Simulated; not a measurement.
**UHF/3-21G run of CH5Si (SMILES C[SiH2])**

Aim: the electronic atomisation energy of CH5Si at UHF/3-21G, from 4 runs. 

Program for the calculation: unnamed code.

50 further runs of the same task are left out: 50 set aside as unsound or not needed.

## Step 1: The system as given

CH5Si has 7 atoms, charge 0, and is taken as a doublet. As SMILES, `C[SiH2]`. Geometry: relaxed at PBE0-D4/def2-TZVP.

Bond lengths: C1–Si2 1.875 Å, C1–H3 1.094 Å, C1–H4 1.092 Å, C1–H5 1.092 Å, Si2–H6 1.491 Å, Si2–H7 1.490 Å. Angles: C1–Si2–H6 111.8°, C1–Si2–H7 111.8°, Si2–C1–H3 110.5°, Si2–C1–H4 110.8°, Si2–C1–H5 110.8°, H6–Si2–H7 109.5°, H3–C1–H4 108.1°, H3–C1–H5 108.2°, H4–C1–H5 108.3°.

## Step 2: The energy at UHF/3-21G

The input, molecule.yaml:

```yaml
crystal:
  periodic: [false, false, false]
  atoms:
    - {symbol: C, position_ang: [-0.122600, -0.803200, 0.095200]}
    - {symbol: Si, position_ang: [0.176200, 1.034800, 0.314000]}
    - {symbol: H, position_ang: [-0.204800, -1.054900, -0.966600]}
    - {symbol: H, position_ang: [0.699200, -1.383300, 0.519500]}
    - {symbol: H, position_ang: [-1.047100, -1.107700, 0.589500]}
    - {symbol: H, position_ang: [-0.951500, 1.846400, -0.225700]}
    - {symbol: H, position_ang: [1.450600, 1.468000, -0.326000]}
basis:
  gaussian:
    orbitals: 3-21G.json
accuracy: high
magnetization:
  spin_polarized: true
  initial_magnetization: 1
output: {orbitals: {seedname: orbitals}}
hamiltonian:
  xc: hf
```

The basis set 3-21G is read from a file made from the Basis Set Exchange's data (not shown).

On the command line:

```sh
dft run molecule.yaml --threads 1 --pin off --max-ram 3480MiB --events-out events.jsonl --progress --plain --runs-dir runs
```

The program printed:

```text
Warning: RAYON_NUM_THREADS=1 ignored (pool sized by the plan → 1); use --threads N
Functional definition: HF
  name "HF"
  exchange = exact_x
  correlation = 0
734 factors; integrals over basis functions are off by at most 3.7e-9 eV
mean field evaluation 1: about -8922.0159 eV, gradient 1.2e1 eV
mean field evaluation 2: about -8922.1813 eV, gradient 1.2e1 eV
mean field evaluation 4: about -8923.0509 eV, gradient 1.3e0 eV
mean field evaluation 8: about -8923.0717 eV, gradient 1.2e-3 eV
mean field evaluation 16: about -8923.0717 eV, gradient 1.2e-8 eV
mean field -8923.07172131 eV, -327.9168374829 hartree, gradient 1.3e-8 eV, S^2 0.753767; 0 other end points of the search recorded, 0 dependent functions left out
reference -8923.07172131 eV, -327.9168374829 hartree; 13, 12 occupied and 19, 20 virtual orbitals, 734 factors
Total energy: -8923.07172131 eV, -327.9168374829 hartree
```


## Step 3: The C atom at the same level

The input, molecule.yaml:

```yaml
crystal:
  periodic: [false, false, false]
  atoms:
    - {symbol: C, position_ang: [0.000000, 0.000000, 0.000000]}
basis:
  gaussian:
    orbitals: 3-21G.json
magnetization:
  spin_polarized: true
  initial_magnetization: 2
accuracy: high
hamiltonian:
  xc: hf
```

The basis set 3-21G is read from a file made from the Basis Set Exchange's data (not shown).

Run the same way, it converges to -37.48107 Eh (log not shown).

## Step 4: The H atom at the same level

The input, in.yaml:

```yaml
crystal:
  periodic: [false, false, false]
  atoms:
    - {symbol: H, position_ang: [0.000000, 0.000000, 0.000000]}
basis:
  gaussian: {orbitals: 3-21G.json}
magnetization: {spin_polarized: true, initial_magnetization: 1}
hamiltonian: {xc: hf}
accuracy: high
```

The basis set 3-21G is read from a file made from the Basis Set Exchange's data (not shown).

Run the same way, it converges to -0.49620 Eh (log not shown).

## Step 5: The Si atom at the same level

The input, job.yaml:

```yaml
crystal:
  periodic: [false, false, false]
  atoms:
    - symbol: Si
      position_ang: [0.000000, 0.000000, 0.000000]
basis:
  gaussian:
    orbitals: 3-21G.json
total_charge: 0
magnetization:
  spin_polarized: true
  initial_magnetization: 2
hamiltonian:
  xc: hf
accuracy: high
```

The basis set 3-21G is read from a file made from the Basis Set Exchange's data (not shown).

Run the same way, it converges to -287.34443 Eh (log not shown).

## Step 6: Results

Level: UHF/3-21G.

| quantity | value |
| --- | --- |
| molecule: total energy | -327.91684 Eh |
| molecule: HOMO energy (highest over α and β) | -8.59 eV |
| molecule: LUMO energy (lowest over α and β) | 1.55 eV |
| molecule: ⟨S²⟩ | 0.754 |
| C atom: total energy | -37.48107 Eh |
| C atom: ⟨S²⟩ | 2.001 |
| H atom: total energy | -0.49620 Eh |
| H atom: ⟨S²⟩ | 0.750 |
| Si atom: total energy | -287.34443 Eh |
| Si atom: ⟨S²⟩ | 2.000 |
| electronic atomisation energy | 16.608 eV |

**Reading.** Taking the molecule apart into free atoms costs 16.61 eV (1602 kJ/mol), before zero-point energy and without spin-orbit coupling. Hartree–Fock lacks the correlation of the bonding pairs, which as a rule makes this value much too low; in minimal bases other errors can mask that. The basis has no polarisation functions, which makes bonds too weak.

Cost: 4 timed runs behind this took 0.08 to 0.69 s of wall time each, on one thread of AMD EPYC 7R43 (Zen 3). The hosts were shared, so the times are rough. The program was a development build.
